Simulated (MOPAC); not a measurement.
# CH8O3Si2 (SMILES C[SiH](O)[SiH](O)O): a chain of runs, part 2 of 4

MOPAC 23.2.5. The steps go on from the part before.

**3. The harmonic vibrations at PM6-D3H4X (COSMO water) (run 2)**

File job.mop:

```
pm6-d3h4x eps=78.4 force thermo(300,900,200) threads=1 aux(precision=6)
CH8O3Si2 frequencies
C[SiH](O)[SiH](O)O
C      0.000000 1     0.000000 1     0.000000 1
Si     1.865686 1     0.000000 1     0.000000 1
O      2.436252 1     1.473017 1     0.000000 1
Si     2.489512 1    -1.495092 1     1.234188 1
O      1.773958 1    -1.665100 1     2.616344 1
O      4.037815 1    -1.754374 1     1.229406 1
H     -0.384006 1    -1.047926 1    -0.105988 1
H     -0.347677 1     0.601129 1    -0.876128 1
H     -0.408164 1     0.447119 1     0.936328 1
H      2.326138 1    -0.626187 1    -1.258020 1
H      2.744950 1     2.330620 1     0.024787 1
H      1.893158 1    -2.482197 1     0.322599 1
H      1.455856 1    -1.794600 1     3.468437 1
H      4.935479 1    -1.923794 1     1.305448 1
```

Command:

```sh
$ mopac job.mop
```

job.out, shortened:

```text
MOPAC v23.2.5
PM6-D3H4X CALCULATION RESULTS
[...]
           Empirical Formula: C H8 O3 Si2  =    14 atoms
      MOLECULAR POINT GROUP   :   C1
[...]
 DIPOLE           X         Y         Z       TOTAL
 POINT-CHG.     1.298    -0.122     0.810     1.535
 HYBRID        -0.069     0.874     1.240     1.519
 SUM            1.229     0.752     2.051     2.506
          GRADIENT NORM =   1.71067
                              **** WARNING ****
[...]
           GRADIENT NORM SHOULD BE LESS THAN ABOUT 1.0 FOR THERMO
[...]
          ZERO POINT ENERGY      50.880 KCAL/MOL
[...]
 FREQUENCY            57.31         C  1 -- H  7         +26.8% (708.6%)     64.2%
[...]
 FREQUENCY            81.12         C  1 -- H  9         +31.2% (658.7%)     17.1%
[...]
 FREQUENCY          2322.42         O  6 -- H 14         +64.4% ( 80.1%)    100.0%
[...]
 FREQUENCY          2630.21         C  1 -- H  7         +63.0% ( 82.2%)     99.2%
[...]
 FREQUENCY          2642.81         C  1 -- H  9         +58.9% ( 79.5%)     99.2%
[...]
 FREQUENCY          2809.47         C  1 -- H  9         +37.7% ( 57.7%)     98.7%
[...]
 * JOB ENDED NORMALLY *
[...]
```

It took 1.6 s on 1 thread of Arm Neoverse N1, shared host.

**4. Energy and one-electron properties at PM6-D3H4X (COSMO water) (run 3)**

File input.mop:

```
PM6-D3H4X 1SCF SUPER EPS=78.4 MULLIK DENSITY AUX(PRECISION=6) THREADS=1
job CH8O3Si2

C 0.000000 1 0.000000 1 0.000000 1
Si 1.865686 1 0.000000 1 0.000000 1
O 2.436252 1 1.473017 1 0.000000 1
Si 2.489512 1 -1.495092 1 1.234188 1
O 1.773958 1 -1.665100 1 2.616344 1
O 4.037815 1 -1.754374 1 1.229406 1
H -0.384006 1 -1.047926 1 -0.105988 1
H -0.347677 1 0.601129 1 -0.876128 1
H -0.408164 1 0.447119 1 0.936328 1
H 2.326138 1 -0.626187 1 -1.258020 1
H 2.744950 1 2.330620 1 0.024787 1
H 1.893158 1 -2.482197 1 0.322599 1
H 1.455856 1 -1.794600 1 3.468437 1
H 4.935479 1 -1.923794 1 1.305448 1
```

Command:

```sh
$ mopac input.mop
```

input.out:

```text
MOPAC v23.2.5
PM6-D3H4X CALCULATION RESULTS

 *  PM6-D3H4   - CORRECT DISPERSION AND HYDROGEN BOND TERMS USING THE D3H4 METHOD
 *  EPS=78.4   - USE COSMO IMPLICIT SOLVATION MODEL
 *  1SCF       - DO 1 SCF AND THEN STOP
 *  THREADS=1  - MULTI-THREADING NOT USED
 *  AUX        - OUTPUT AUXILIARY INFORMATION
 *  DENSITY    - FINAL DENSITY MATRIX TO BE PRINTED
 *  SUPER      - PRINT SUPERDELOCALIZABILITIES
 *  MULLIK     - THE MULLIKEN ANALYSIS TO BE PERFORMED
PM6-D3H4X 1SCF SUPER EPS=78.4 MULLIK DENSITY AUX(PRECISION=6) THREADS=1
 job CH8O3Si2

   ATOM   CHEMICAL          X               Y               Z
  NUMBER   SYMBOL      (ANGSTROMS)     (ANGSTROMS)     (ANGSTROMS)

     1       C          0.00000000  *   0.00000000  *   0.00000000  *
     2      Si          1.86568600  *   0.00000000  *   0.00000000  *
     3       O          2.43625200  *   1.47301700  *   0.00000000  *
     4      Si          2.48951200  *  -1.49509200  *   1.23418800  *
     5       O          1.77395800  *  -1.66510000  *   2.61634400  *
     6       O          4.03781500  *  -1.75437400  *   1.22940600  *
     7       H         -0.38400600  *  -1.04792600  *  -0.10598800  *
     8       H         -0.34767700  *   0.60112900  *  -0.87612800  *
     9       H         -0.40816400  *   0.44711900  *   0.93632800  *
    10       H          2.32613800  *  -0.62618700  *  -1.25802000  *
    11       H          2.74495000  *   2.33062000  *   0.02478700  *
    12       H          1.89315800  *  -2.48219700  *   0.32259900  *
    13       H          1.45585600  *  -1.79460000  *   3.46843700  *
    14       H          4.93547900  *  -1.92379400  *   1.30544800  *

          CARTESIAN COORDINATES

    NO.       ATOM           X           Y           Z

     1         C          0.0000      0.0000      0.0000
     2        Si          1.8657      0.0000      0.0000
     3         O          2.4363      1.4730      0.0000
     4        Si          2.4895     -1.4951      1.2342
     5         O          1.7740     -1.6651      2.6163
     6         O          4.0378     -1.7544      1.2294
     7         H         -0.3840     -1.0479     -0.1060
     8         H         -0.3477      0.6011     -0.8761
     9         H         -0.4082      0.4471      0.9363
    10         H          2.3261     -0.6262     -1.2580
    11         H          2.7450      2.3306      0.0248
    12         H          1.8932     -2.4822      0.3226
    13         H          1.4559     -1.7946      3.4684
    14         H          4.9355     -1.9238      1.3054

           Empirical Formula: C H8 O3 Si2  =    14 atoms

      MOLECULAR POINT GROUP   :   C1

      RHF CALCULATION, NO. OF DOUBLY OCCUPIED LEVELS = 19

 -------------------------------------------------------------------------------
 PM6-D3H4X 1SCF SUPER EPS=78.4 MULLIK DENSITY AUX(PRECISION=6) THREADS=1
 job CH8O3Si2

     1SCF WAS SPECIFIED, SO BFGS WAS NOT USED
     SCF FIELD WAS ACHIEVED

                              PM6-D3H4X CALCULATION

          FINAL HEAT OF FORMATION =       -262.41023 KCAL/MOL =   -1097.92441 KJ/MOL
          VAN DER WAALS AREA      =        146.12 SQUARE ANGSTROMS

          DIELECTRIC ENERGY       =         -0.44448 EV
          COSMO AREA              =        146.12 SQUARE ANGSTROMS
          COSMO VOLUME            =        140.01 CUBIC ANGSTROMS

          IONIZATION POTENTIAL    =          8.418449 EV
          HOMO LUMO ENERGIES (EV) =         -8.418 -0.447
          NO. OF FILLED LEVELS    =         19
          MOLECULAR WEIGHT        =        124.2434         POINT GROUP:  C1

          MOLECULAR DIMENSIONS (Angstroms)

            Atom       Atom       Distance
            H    14    H     8     6.24870
            H    13    H    11     5.23185
            H    11    H    10     2.87882

          SCF CALCULATIONS        =          2

          WALL-CLOCK TIME         =      0.031 SECONDS
          COMPUTATION TIME        =      0.030 SECONDS

   ATOM   CHEMICAL          X               Y               Z
  NUMBER   SYMBOL      (ANGSTROMS)     (ANGSTROMS)     (ANGSTROMS)

     1       C          0.00000000  *   0.00000000  *   0.00000000  *
     2      Si          1.86568600  *   0.00000000  *   0.00000000  *
     3       O          2.43625200  *   1.47301700  *   0.00000000  *
     4      Si          2.48951200  *  -1.49509200  *   1.23418800  *
     5       O          1.77395800  *  -1.66510000  *   2.61634400  *
     6       O          4.03781500  *  -1.75437400  *   1.22940600  *
     7       H         -0.38400600  *  -1.04792600  *  -0.10598800  *
     8       H         -0.34767700  *   0.60112900  *  -0.87612800  *
     9       H         -0.40816400  *   0.44711900  *   0.93632800  *
    10       H          2.32613800  *  -0.62618700  *  -1.25802000  *
    11       H          2.74495000  *   2.33062000  *   0.02478700  *
    12       H          1.89315800  *  -2.48219700  *   0.32259900  *
    13       H          1.45585600  *  -1.79460000  *   3.46843700  *
    14       H          4.93547900  *  -1.92379400  *   1.30544800  *

                             CARTESIAN COORDINATES

   1    C        0.000000000     0.000000000     0.000000000
   2   Si        1.865686000     0.000000000     0.000000000
   3    O        2.436252000     1.473017000     0.000000000
   4   Si        2.489512000    -1.495092000     1.234188000
   5    O        1.773958000    -1.665100000     2.616344000
   6    O        4.037815000    -1.754374000     1.229406000
   7    H       -0.384006000    -1.047926000    -0.105988000
   8    H       -0.347677000     0.601129000    -0.876128000
   9    H       -0.408164000     0.447119000     0.936328000
  10    H        2.326138000    -0.626187000    -1.258020000
  11    H        2.744950000     2.330620000     0.024787000
  12    H        1.893158000    -2.482197000     0.322599000
  13    H        1.455856000    -1.794600000     3.468437000
  14    H        4.935479000    -1.923794000     1.305448000

           Empirical Formula: C H8 O3 Si2  =    14 atoms

      MOLECULAR POINT GROUP   :   C1

                  EIGENVALUES
 -30.59150 -30.33908 -29.97676 -24.57910 -22.04765 -20.61727 -19.40803 -16.01376
 -14.86789 -14.66102 -14.27987 -14.16967 -13.94787 -13.60601 -13.31516 -13.06659
 -11.77164 -10.41425  -8.41845  -0.44748  -0.10234   0.87240   1.35724   1.60889
   1.85993   2.09202   2.32026   2.53699   2.68871   2.89055   3.20332   3.84299
   4.39873   4.51883   4.85119   5.19679   6.04666   6.07248   6.49608   6.56977
   6.59384   7.08344

           SUPERDELOCALIZABILITIES

 Mulliken electronegativity:        4.432965
 Parr & Pople absolute hardness:    3.985484
 Schuurmann MO shift alpha:        -4.432965

 Ehomo:                            -8.418449
 Elumo:                            -0.447481

  a   n        Dn(r)        De(r)   q(r) - Z(r)

  C   1    -0.329470    -0.534618    -4.742958
 Si   2    -2.204413    -0.469659    -3.726583
  O   3    -1.122507    -0.142610    -0.890396
 Si   4    -1.263448    -0.814796    -9.113682
  O   5    -0.608318    -0.415247    -3.810671
  O   6    -1.044958    -0.122334    -1.181331

 Total:    -6.573115    -2.499264

  a   n        piS(r)

  C   1    -0.194285
 Si   2    -0.328261
  O   3    -0.102839
 Si   4    -0.330682
  O   5    -0.107702
  O   6    -0.105240

 Total:    -1.169009

  a   n       homo-1         homo         lumo       lumo+1

  C   1    37.169916     8.935222     0.497350     1.012665
 Si   2    29.007946    32.871486    42.523206    50.232224
  O   3    12.690983    12.014860    25.795941    27.693868
 Si   4     4.924158    21.910393    11.659758    30.818316
  O   5     2.836615    19.450988     3.998813    13.948594
  O   6     0.516061     6.142363    38.657236    19.812344

              NET ATOMIC CHARGES AND DIPOLE CONTRIBUTIONS

  ATOM NO.   TYPE          CHARGE      No. of ELECS.   s-Pop       p-Pop       d-Pop
    1          C          -0.742959        4.7430     1.08748     3.65548
    2         Si           0.273426        3.7266     1.13386     1.51340     1.07931
    3          O          -0.514616        6.5146     1.55921     4.95540
    4         Si           0.181965        3.8180     1.07285     1.33732     1.40786
    5          O          -0.475321        6.4753     1.56620     4.90912
    6          O          -0.476901        6.4769     1.56324     4.91366
    7          H           0.198931        0.8011     0.80107
    8          H           0.189494        0.8105     0.81051
    9          H           0.185046        0.8150     0.81495
   10          H           0.022704        0.9773     0.97730
   11          H           0.375749        0.6243     0.62425
   12          H           0.029190        0.9708     0.97081
   13          H           0.376446        0.6236     0.62355
   14          H           0.376848        0.6232     0.62315
 DIPOLE           X         Y         Z       TOTAL
 POINT-CHG.     1.298    -0.121     0.810     1.535
 HYBRID        -0.069     0.873     1.241     1.519
 SUM            1.229     0.752     2.051     2.506

                     DENSITY MATRIX IS

               S  C  1   PX  C  1   PY  C  1   PZ  C  1    S Si  2   PX Si  2
 ------------------------------------------------------------------------------
  S  C    1   1.087483
 PX  C    1   0.046932   1.317031
 PY  C    1   0.001481   0.003051   1.170702
 PZ  C    1   0.002384   0.005455   0.003208   1.167744
  S Si    2   0.210681   0.405068   0.010793   0.009170   1.133862
 PX Si    2  -0.421226  -0.495868   0.021866  -0.007373   0.058770   0.506021
 PY Si    2   0.029769   0.060544   0.170348  -0.002250  -0.090477  -0.061812
 PZ Si    2  -0.000967   0.008376  -0.006184   0.138093  -0.000357  -0.000487
 X2 Si    2   0.187595   0.343539   0.030285   0.003670   0.044069  -0.157209
 XZ Si    2  -0.002687  -0.012026  -0.000248  -0.198940   0.006933   0.012959
 Z2 Si    2  -0.119992  -0.223725   0.019098   0.004646   0.087404   0.159778
[... 27 lines of this table left out ...]
  S  H   11   0.018053   0.042915  -0.000058   0.000462   0.032343   0.011086
  S  H   12   0.010868   0.047699   0.030877   0.003557  -0.086843  -0.060501
  S  H   13  -0.007087  -0.017891   0.001075  -0.000248   0.041787   0.020652
  S  H   14  -0.009621  -0.018824   0.001439  -0.002902   0.042493   0.021905

              PY Si  2   PZ Si  2   X2 Si  2   XZ Si  2   Z2 Si  2   YZ Si  2
 ------------------------------------------------------------------------------
 PY Si    2   0.349982
 PZ Si    2   0.027590   0.657399
 X2 Si    2  -0.065999   0.016424   0.255266
 XZ Si    2   0.011636   0.213495   0.005041   0.125503
 Z2 Si    2  -0.142028  -0.051212  -0.026922  -0.012325   0.175353
 YZ Si    2  -0.012085  -0.243696  -0.007602  -0.090332   0.018999   0.334277
 XY Si    2   0.097030  -0.016626   0.024369  -0.014434  -0.117812   0.021769
  S  O    3   0.474233  -0.013201  -0.212184  -0.009123  -0.186828   0.008798
 PX  O    3  -0.199989   0.002959   0.414492   0.000069   0.029490  -0.002064
 PY  O    3  -0.218465  -0.004393   0.080205   0.000578   0.181253  -0.009674
 PZ  O    3  -0.009888   0.312617  -0.004568   0.144356   0.010878   0.496600
[... 21 lines of this table left out ...]
  S  H   11  -0.007982   0.005419   0.058939   0.003556   0.056923  -0.002710
  S  H   12  -0.174288  -0.057906  -0.101562  -0.046265  -0.134053   0.055430
  S  H   13  -0.023099   0.050720  -0.009951   0.021596   0.005979  -0.032863
  S  H   14  -0.023661   0.050265  -0.012555   0.019288   0.010667  -0.033082

              XY Si  2    S  O  3   PX  O  3   PY  O  3   PZ  O  3    S Si  4
 ------------------------------------------------------------------------------
 XY Si    2   0.188910
  S  O    3   0.218263   1.559214
 PX  O    3   0.243745  -0.016126   1.742495
 PY  O    3  -0.318322  -0.062470  -0.137017   1.420892
 PZ  O    3   0.000909  -0.007337  -0.005101  -0.006057   1.792016
  S Si    4  -0.086455  -0.021928  -0.000821   0.030648  -0.039713   1.072855
 PX Si    4  -0.017359  -0.007595   0.017853   0.000886   0.012957  -0.071747
 PY Si    4  -0.092083  -0.031206   0.008955  -0.000874   0.008981   0.032395
 PZ Si    4   0.017203  -0.012609   0.003464   0.012699  -0.003986  -0.103093
 X2 Si    4   0.052827   0.026292  -0.017194  -0.014471   0.001366  -0.127752
 XZ Si    4   0.008177   0.003333  -0.009810   0.000908  -0.010697   0.099636
[... 15 lines of this table left out ...]
  S  H   11  -0.066971   0.506290   0.253460   0.717683   0.020927   0.040242
  S  H   12   0.058008   0.052842   0.005526  -0.017694   0.012866   0.522742
  S  H   13  -0.012777  -0.008305   0.000640   0.007629  -0.004918   0.031142
  S  H   14  -0.010413  -0.007751   0.004179   0.006034  -0.006466   0.030397

              PX Si  4   PY Si  4   PZ Si  4   X2 Si  4   XZ Si  4   Z2 Si  4
 ------------------------------------------------------------------------------
 PX Si    4   0.362904
 PY Si    4   0.044274   0.582913
 PZ Si    4   0.031074   0.064570   0.391501
 X2 Si    4   0.106714  -0.096929   0.068017   0.268210
 XZ Si    4   0.025404  -0.054207  -0.059517  -0.084116   0.298378
 Z2 Si    4  -0.052184  -0.075969   0.090617  -0.037266  -0.030036   0.223232
 YZ Si    4  -0.057977  -0.211061  -0.110724   0.086050   0.056867   0.067732
 XY Si    4  -0.072235  -0.121507  -0.057267   0.038897   0.034532   0.058708
  S  O    5  -0.203505  -0.071192   0.439526   0.107811  -0.270970   0.222423
 PX  O    5   0.280785  -0.046728   0.232599  -0.164096   0.097237   0.438412
 PY  O    5  -0.044843   0.322909   0.055313   0.085979  -0.041349   0.110529
[... 9 lines of this table left out ...]
  S  H   11  -0.002112   0.041494  -0.010490  -0.020162   0.001301  -0.006893
  S  H   12  -0.213259  -0.465043  -0.319619  -0.045478   0.211437   0.076140
  S  H   13  -0.009280   0.008963  -0.009337  -0.049585   0.081713  -0.054898
  S  H   14  -0.006147   0.010299  -0.014689  -0.097475   0.026581   0.031748

              YZ Si  4   XY Si  4    S  O  5   PX  O  5   PY  O  5   PZ  O  5
 ------------------------------------------------------------------------------
 YZ Si    4   0.357889
 XY Si    4   0.083817   0.260153
  S  O    5  -0.039680   0.032153   1.566201
 PX  O    5  -0.051293   0.005524  -0.001501   1.710699
 PY  O    5   0.469246  -0.203977   0.014862  -0.016245   1.764213
 PZ  O    5   0.098923  -0.057822  -0.066337   0.140121   0.051712   1.434208
  S  O    6   0.014274  -0.088108   0.016592  -0.043338   0.007468  -0.002929
 PX  O    6   0.004382   0.182352   0.015901   0.007081   0.000599  -0.013119
 PY  O    6   0.037114   0.481933   0.004128   0.007740  -0.019312   0.007371
 PZ  O    6  -0.050311   0.004819  -0.035900  -0.066677   0.013571  -0.035180
  S  H    7  -0.020470  -0.019548  -0.003578   0.011327  -0.006995   0.005525
  S  H    8  -0.000010   0.012959   0.002443  -0.012228   0.009510  -0.005658
  S  H    9   0.008203  -0.001587  -0.004064   0.006327  -0.007484   0.003198
  S  H   10   0.000897   0.018385   0.049353   0.001088   0.013638  -0.013438
  S  H   11  -0.026801  -0.014240  -0.007699  -0.005480  -0.002142   0.004620
  S  H   12   0.382915   0.242112  -0.044880  -0.020659   0.021242   0.027792
  S  H   13   0.004142  -0.007298   0.498690  -0.259205  -0.107700   0.711070
  S  H   14  -0.007426   0.019809   0.009176  -0.003166   0.005172  -0.019960

               S  O  6   PX  O  6   PY  O  6   PZ  O  6    S  H  7    S  H  8
 ------------------------------------------------------------------------------
  S  O    6   1.563236
 PX  O    6  -0.058807   1.382743
 PY  O    6   0.013946   0.072512   1.759663
 PZ  O    6  -0.020498  -0.021448   0.009299   1.771259
  S  H    7   0.007817   0.000061   0.004029  -0.006102   0.801069
  S  H    8  -0.002830  -0.002549  -0.000922   0.003847   0.034769   0.810506
  S  H    9   0.006295  -0.002290   0.002079  -0.001908   0.033658   0.034594
  S  H   10   0.024455  -0.021555  -0.009554   0.049978   0.010397   0.000546
  S  H   11  -0.008100   0.005862  -0.003233   0.001016  -0.002512  -0.001280
  S  H   12  -0.046434   0.036826   0.019278  -0.004466  -0.014461   0.009524
  S  H   13   0.009049  -0.016148   0.006419  -0.015218   0.001982   0.002238
  S  H   14   0.501671   0.746382  -0.140748   0.068637   0.001092   0.003233

               S  H  9    S  H 10    S  H 11    S  H 12    S  H 13    S  H 14
 ------------------------------------------------------------------------------
  S  H    9   0.814954
  S  H   10   0.031368   0.977296
  S  H   11  -0.002183   0.052011   0.624251
  S  H   12   0.004816   0.041069  -0.014165   0.970810
  S  H   13   0.002585  -0.020756   0.007289   0.054601   0.623554
  S  H   14  -0.000095  -0.019427   0.007365   0.054407  -0.001800   0.623152

          ATOMIC ORBITAL ELECTRON POPULATIONS

     Atom    s        px        py        pz      x^2-y^2     xz        z^2       yz        xy
    1  C   1.08748   1.31703   1.17070   1.16774
    2 Si   1.13386   0.50602   0.34998   0.65740   0.25527   0.12550   0.17535   0.33428   0.18891
    3  O   1.55921   1.74249   1.42089   1.79202
    4 Si   1.07285   0.36290   0.58291   0.39150   0.26821   0.29838   0.22323   0.35789   0.26015
    5  O   1.56620   1.71070   1.76421   1.43421
    6  O   1.56324   1.38274   1.75966   1.77126
    7  H   0.80107
    8  H   0.81051
    9  H   0.81495
   10  H   0.97730
   11  H   0.62425
   12  H   0.97081
   13  H   0.62355
   14  H   0.62315

           MULLIKEN POPULATION ANALYSIS

        MULLIKEN POPULATIONS AND CHARGES

      NO.  ATOM   POPULATION      CHARGE
        1    C     4.971894     -0.971894
        2   Si     3.519105      0.480895
        3    O     6.622817     -0.622817
        4   Si     3.620592      0.379408
        5    O     6.589018     -0.589018
        6    O     6.589571     -0.589571
        7    H     0.770447      0.229553
        8    H     0.783501      0.216499
        9    H     0.785999      0.214001
       10    H     0.985605      0.014395
       11    H     0.590074      0.409926
       12    H     0.993935      0.006065
       13    H     0.589349      0.410651
       14    H     0.588095      0.411905

 *                    *
 * JOB ENDED NORMALLY *
 *                    *

 TOTAL JOB TIME:             0.04 SECONDS

 == MOPAC DONE ==
```

It took 0.06 s on 1 thread of Arm Neoverse N1, shared host.

Atomic charges (e):

| atom | program's own | Mulliken |
| --- | --- | --- |
| C1 | -0.743 | -0.972 |
| Si2 | +0.273 | +0.481 |
| O3 | -0.515 | -0.623 |
| Si4 | +0.182 | +0.379 |
| O5 | -0.475 | -0.589 |
| O6 | -0.477 | -0.590 |
| H7 | +0.199 | +0.230 |
| H8 | +0.189 | +0.216 |
| H9 | +0.185 | +0.214 |
| H10 | +0.023 | +0.014 |
| H11 | +0.376 | +0.410 |
| H12 | +0.029 | +0.006 |
| H13 | +0.376 | +0.411 |
| H14 | +0.377 | +0.412 |

[end of part 2 of 4]
